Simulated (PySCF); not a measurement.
# C6H10OSi: excited states, part 2 of 2

PySCF 2.14.0. Atoms count from 0. The steps go on from the part before.

## 5. Excited states: TDA CAM-B3LYP/6-31G*

Job settings and geometry (Å):

```
{"job": {"kind": "states", "xc": "CAM-B3LYP", "basis": "6-31G*", "tda": true, "soc": true, "nstates": 4, "ntriplets": 5, "nquad": 4, "scf": {"conv": 0.01, "max_cycle": 92}}, "charge": 0, "multiplicity": 1}
C      3.243250    -0.465288     0.550705
O      2.215218     0.428731     0.913349
C      0.971535     0.171320     0.437073
C      0.566930    -0.838878    -0.351778
C     -0.847571    -0.826768    -0.684233
C     -1.602515     0.166393    -0.186162
C     -3.066432     0.318844    -0.434642
Si    -0.503361     1.298081     0.854156
H      4.151518    -0.094514     1.023109
H      3.029926    -1.477860     0.908696
H      3.378416    -0.491472    -0.535570
H      1.197225    -1.625810    -0.738535
H     -1.243023    -1.610988    -1.316647
H     -3.616416     0.297875     0.506195
H     -3.442627    -0.477315    -1.075527
H     -3.273383     1.276843    -0.911434
H     -0.347829     2.651261     0.320421
H     -0.819621     1.305862     2.282508
```

Level: TDA CAM-B3LYP/6-31G* excited states, vertical, gas phase, spin-orbit mean-field couplings.

Log:

```text
final grid: 144104 points
cycle   1  E = -599.0595540152  dE =  1.310e+00  |g| = 5.463e-01  |ddm| = 3.973e+00
cycle   2  E = -599.0645972183  dE = -5.043e-03  |g| = 5.805e-01  |ddm| = 9.481e-01
cycle   3  E = -599.1282474792  dE = -6.365e-02  |g| = 8.581e-02  |ddm| = 4.893e-01
cycle   4  E = -599.1294535453  dE = -1.206e-03  |g| = 4.035e-02  |ddm| = 1.094e-01
converged SCF energy = -599.1294535453

Singlet excitations
state   eV       nm        f     d(h-e)  d(exc)  Lambda  PR(NTO)  |dmu|/D   mu/D   main configurations
  1   4.3672   283.9   0.18700   0.432   2.779   0.791   1.088    1.460    2.374   H->L 0.95
  2   5.5007   225.4   0.00064   1.834   3.370   0.332   1.016    5.472    6.306   H->L+1 0.98
  3   5.9543   208.2   0.00001   0.290   2.706   0.541   1.038    0.312    0.625   H-1->L 0.97
  4   6.6689   185.9   0.00019   1.886   3.498   0.277   1.006    5.788    6.603   H->L+2 0.98

Triplet excitations (Tamm-Dancoff)
state   eV     d(h-e)  d(exc)  Lambda  PR(NTO)   main configurations
  1   2.4563   0.213   2.529   0.797   1.059   H->L 0.95
  2   4.8380   0.146   2.147   0.786   1.969   H-2->L 0.50, H->L+4 0.41
  3   5.3645   1.770   3.330   0.334   1.034   H->L+1 0.96
  4   5.4972   0.333   2.637   0.539   1.069   H-1->L 0.95
  5   6.3716   0.511   2.621   0.588   1.134   H-3->L 0.90
S1 - T1 = 1.9109 eV

Spin-orbit couplings |<S|Hso|T>| (cm-1)
             T1       T2       T3       T4       T5
S0        0.249    0.080    5.364   12.669    5.351
S1        0.010    0.039   10.320   11.512    6.708
S2        6.499    2.515    0.421    1.384    1.118
S3        8.155    5.570    2.274    0.161   25.660
S4        4.984    0.984   12.850    1.312    1.285
T1 sublevels (cm-1): 0.000 0.000 0.001   radiative rates (1/s): 0.0199 0.00037 0.00155
```

Run time: 14 s. Hardware: 1 thread of Intel Xeon 6975P-C, shared host; peak memory 0.7 GiB.

The run ended normally, but its values are not to be used for the molecule: the SCF threshold of 0.01 Eh is far too loose.

## 6. Excited states: TDA LC-wPBE/def2-SVP

Settings changed since step 5:

```diff
@@ -1,2 +1,2 @@
-{"job": {"kind": "states", "xc": "CAM-B3LYP", "basis": "6-31G*", "tda": true, "soc": true, "nstates": 4, "ntriplets": 5, "nquad": 4, "scf": {"conv": 0.01, "max_cycle": 92}}, "charge": 0, "multiplicity": 1}
+{"job": {"kind": "states", "xc": "LC-wPBE", "basis": "def2-SVP", "tda": true, "soc": true, "nstates": 8, "ntriplets": 5, "nquad": 4, "scf": {"level_shift": 0.2}}, "charge": 0, "multiplicity": 1}
 C      3.243250    -0.465288     0.550705
```

Method: TDA LC-wPBE/def2-SVP excited states, vertical, gas phase, spin-orbit mean-field couplings.

Log:

```text
final grid: 144104 points
cycle   1  E = -598.6096170835  dE =  1.501e+00  |g| = 6.009e-01  |ddm| = 4.399e+00
cycle   2  E = -598.6782647862  dE = -6.865e-02  |g| = 3.933e-01  |ddm| = 7.864e-01
cycle   3  E = -598.7062405357  dE = -2.798e-02  |g| = 5.762e-02  |ddm| = 3.098e-01
cycle   4  E = -598.7076417181  dE = -1.401e-03  |g| = 2.484e-02  |ddm| = 1.332e-01
cycle   5  E = -598.7079224978  dE = -2.808e-04  |g| = 7.637e-03  |ddm| = 5.272e-02
cycle   6  E = -598.7079684153  dE = -4.592e-05  |g| = 3.310e-03  |ddm| = 2.236e-02
cycle   7  E = -598.7079799899  dE = -1.157e-05  |g| = 1.593e-03  |ddm| = 1.022e-02
cycle   8  E = -598.7079828501  dE = -2.860e-06  |g| = 6.501e-04  |ddm| = 4.874e-03
cycle   9  E = -598.7079834356  dE = -5.855e-07  |g| = 2.607e-04  |ddm| = 2.209e-03
cycle  10  E = -598.7079835222  dE = -8.660e-08  |g| = 1.223e-04  |ddm| = 8.813e-04
cycle  11  E = -598.7079835397  dE = -1.753e-08  |g| = 5.092e-05  |ddm| = 3.560e-04
cycle  12  E = -598.7079835431  dE = -3.451e-09  |g| = 2.496e-05  |ddm| = 1.564e-04
cycle  13  E = -598.7079835439  dE = -7.831e-10  |g| = 1.187e-05  |ddm| = 7.350e-05
level shift removed, Fock matrix diagonalised once more
converged SCF energy = -598.7079835439

Singlet excitations
state   eV       nm        f     d(h-e)  d(exc)  Lambda  PR(NTO)  |dmu|/D   mu/D   main configurations
  1   4.4910   276.1   0.17287   0.424   2.739   0.781   1.085    1.603    2.605   H->L 0.95
  2   6.1007   203.2   0.00005   0.286   2.642   0.543   1.079    0.378    0.781   H-1->L 0.94
  3   6.3426   195.5   0.00025   1.692   3.218   0.344   1.063    5.122    6.093   H->L+1 0.94
  4   7.1734   172.8   0.01530   0.426   2.639   0.591   1.167    0.983    1.113   H-3->L 0.89
  5   7.4647   166.1   0.00120   1.374   3.299   0.288   1.028                     H->L+2 0.90
  6   7.5191   164.9   0.04120   0.194   3.045   0.773   1.725                     H-2->L 0.68, H->L+6 0.26
  7   7.7085   160.8   0.00043   0.438   3.190   0.373   1.109                     H->L+5 0.46, H->L+3 0.41
  8   8.0559   153.9   0.00080   0.364   2.692   0.487   1.102                     H-5->L 0.68, H-6->L 0.20

Triplet excitations (Tamm-Dancoff)
state   eV     d(h-e)  d(exc)  Lambda  PR(NTO)   main configurations
  1   2.4299   0.196   2.473   0.782   1.092   H->L 0.92
  2   4.6709   0.120   2.118   0.779   1.999   H-2->L 0.45, H->L+6 0.43
  3   5.5586   0.349   2.565   0.544   1.090   H-1->L 0.93
  4   6.1537   1.557   3.159   0.353   1.136   H->L+1 0.89
  5   6.4002   0.347   2.564   0.579   1.315   H-3->L 0.81
S1 - T1 = 2.0611 eV

Spin-orbit couplings |<S|Hso|T>| (cm-1)
             T1       T2       T3       T4       T5
S0        0.178    0.081   12.843    5.122    7.129
S1        0.010    0.036   10.719   10.992    5.261
S2        7.728    5.361    0.098    6.160   23.652
S3        5.888    2.025    2.663    1.082    2.234
S4        5.212    5.092   24.881    0.731    1.123
S5        4.527    0.818    0.121   17.193    3.799
S6        0.058    0.023    8.839    1.038    8.350
S7        3.056    0.968    1.147    5.443    1.159
S8        5.993    7.509   12.038    1.459    6.321
T1 sublevels (cm-1): 0.000 0.001 0.001   radiative rates (1/s): 0.000329 0.00015 0.0304
```

Wall time 33 s (1 thread of Intel Xeon 6975P-C, shared host); peak memory 0.77 GiB.

Key values:

```csv
quantity,value
S1 less T1,2.06 eV
```

## 7. Excited states: TDA wB97X-D/jun-cc-pV(D+d)Z in methanol

Settings changed since step 6:

```diff
@@ -1,2 +1,2 @@
-{"job": {"kind": "states", "xc": "LC-wPBE", "basis": "def2-SVP", "tda": true, "soc": true, "nstates": 8, "ntriplets": 5, "nquad": 4, "scf": {"level_shift": 0.2}}, "charge": 0, "multiplicity": 1}
+{"job": {"kind": "states", "xc": "wB97X-D", "basis": "jun-cc-pV(D+d)Z", "tda": true, "soc": true, "nstates": 8, "ntriplets": 5, "nquad": 4, "solvent": "methanol", "scf": {"level_shift": 0.3}}, "charge": 0, "multiplicity": 1}
 C      3.243250    -0.465288     0.550705
```

Method: TDA wB97X-D/jun-cc-pV(D+d)Z excited states, vertical, IEF-PCM methanol (non-equilibrium response), spin-orbit mean-field couplings.

Log:

```text
final grid: 144104 points
cycle   1  E = -599.1435352906  dE =  1.433e+00  |g| = 5.918e-01  |ddm| = 4.637e+00
cycle   2  E = -599.2139904917  dE = -7.046e-02  |g| = 3.637e-01  |ddm| = 1.126e+00
cycle   3  E = -599.2381289812  dE = -2.414e-02  |g| = 6.050e-02  |ddm| = 4.094e-01
cycle   4  E = -599.2397452234  dE = -1.616e-03  |g| = 2.621e-02  |ddm| = 2.320e-01
cycle   5  E = -599.2401104398  dE = -3.652e-04  |g| = 9.544e-03  |ddm| = 1.150e-01
cycle   6  E = -599.2401939319  dE = -8.349e-05  |g| = 4.653e-03  |ddm| = 6.197e-02
cycle   7  E = -599.2402179423  dE = -2.401e-05  |g| = 2.352e-03  |ddm| = 3.449e-02
cycle   8  E = -599.2402246224  dE = -6.680e-06  |g| = 1.110e-03  |ddm| = 1.803e-02
cycle   9  E = -599.2402263018  dE = -1.679e-06  |g| = 5.081e-04  |ddm| = 8.842e-03
cycle  10  E = -599.2402266773  dE = -3.755e-07  |g| = 2.384e-04  |ddm| = 4.127e-03
cycle  11  E = -599.2402267595  dE = -8.220e-08  |g| = 1.161e-04  |ddm| = 1.847e-03
cycle  12  E = -599.2402267782  dE = -1.873e-08  |g| = 5.581e-05  |ddm| = 8.730e-04
cycle  13  E = -599.2402267828  dE = -4.565e-09  |g| = 2.688e-05  |ddm| = 4.229e-04
cycle  14  E = -599.2402267840  dE = -1.186e-09  |g| = 1.443e-05  |ddm| = 1.896e-04
cycle  15  E = -599.2402267843  dE = -3.431e-10  |g| = 7.719e-06  |ddm| = 8.525e-05
level shift removed, Fock matrix diagonalised once more
converged SCF energy = -599.2402267843

Singlet excitations
state   eV       nm        f     d(h-e)  d(exc)  Lambda  PR(NTO)  |dmu|/D   mu/D   main configurations
  1   4.1311   300.1   0.17186   0.383   2.885   0.757   1.072    1.458    2.741   H->L 0.95
  2   5.3124   233.4   0.00529   0.777   3.885   0.241   1.026    2.693    3.588   H->L+2 0.59, H->L+1 0.12, H->L+5 0.09
  3   5.3547   231.5   0.00003   1.359   3.950   0.222   1.021    4.824    6.132   H->L+1 0.48, H->L+2 0.14, H->L+8 0.11
  4   5.7790   214.5   0.00001   0.340   2.788   0.526   1.044    0.702    1.109   H-1->L 0.95
  5   6.1434   201.8   0.00313   1.488   4.534   0.224   1.041                     H->L+7 0.35, H->L+5 0.31, H->L+3 0.10
  6   6.2118   199.6   0.00837   0.725   4.645   0.266   1.026                     H->L+4 0.85
  7   6.2458   198.5   0.00097   1.520   4.817   0.205   1.030                     H->L+3 0.35, H->L+7 0.33, H->L+2 0.08
  8   6.3097   196.5   0.01032   1.309   4.773   0.207   1.075                     H->L+3 0.27, H->L+5 0.25, H->L+7 0.13

Triplet excitations (Tamm-Dancoff)
state   eV     d(h-e)  d(exc)  Lambda  PR(NTO)   main configurations
  1   2.5047   0.192   2.610   0.752   1.049   H->L 0.93
  2   4.8723   0.119   2.287   0.621   2.000   H-2->L 0.46, H->L+13 0.21, H->L+12 0.10
  3   5.2473   1.913   3.809   0.232   1.056   H->L+1 0.48, H->L+8 0.18, H->L+5 0.17
  4   5.3570   0.204   3.732   0.297   1.537   H->L+2 0.51, H-1->L 0.20, H->L+6 0.09
  5   5.3614   0.316   3.029   0.461   1.609   H-1->L 0.73, H->L+2 0.17
S1 - T1 = 1.6264 eV

Spin-orbit couplings |<S|Hso|T>| (cm-1)
             T1       T2       T3       T4       T5
S0        0.234    0.078    4.426    4.832   10.293
S1        0.006    0.011    8.341    4.171    9.767
S2        3.138    0.901    2.555    2.019    1.114
S3        4.705    1.546    2.136    1.469    2.060
S4        7.468    5.243    1.728    0.503    0.250
S5        0.529    0.881    2.148    0.668    0.266
S6        0.012    0.016    4.238    1.217    0.713
S7        2.693    0.849    3.584    0.089    1.434
S8        3.921    0.825    0.701    1.199    2.905
T1 sublevels (cm-1): 0.000 0.000 0.001   radiative rates (1/s): 0.0345 0.00026 0.0163
```

Wall time 39 s (1 thread of Intel Xeon 6975P-C, shared host); peak memory 1 GiB.

Key values:

```csv
quantity,value
S1 less T1,1.63 eV
```

## 8. What came out

What follows sums up all 2 parts.

```
                                                     quantity                               value
                  S1 less T1 (step 2, TDA CAM-B3LYP/def2-SVP)                             1.86 eV
                        surface potential, least and greatest                  -1.13 V and 0.93 V
S1 less T1 (step 3, TDA CAM-B3LYP/6-31G in dimethylsulfoxide)                             1.95 eV
                    S1 less T1 (step 6, TDA LC-wPBE/def2-SVP)                             2.06 eV
 S1 less T1 (step 7, TDA wB97X-D/jun-cc-pV(D+d)Z in methanol)                             1.63 eV
                                                         runs  1 failed, 1 ended on unsound input
```

What this shows: In step 2, the number of triplets below S1 is 1, and the largest singlet-triplet spin-orbit coupling is S3–T5, 25.14 cm⁻¹. In step 3, the number of triplets below S1 is 1, and the largest singlet-triplet spin-orbit coupling is S6–T4, 25.37 cm⁻¹. In step 6, the number of triplets below S1 is 1, and the largest singlet-triplet spin-orbit coupling is S4–T3, 24.88 cm⁻¹. In step 7, the number of triplets below S1 is 1, and the largest singlet-triplet spin-orbit coupling is S0–T5, 10.29 cm⁻¹.
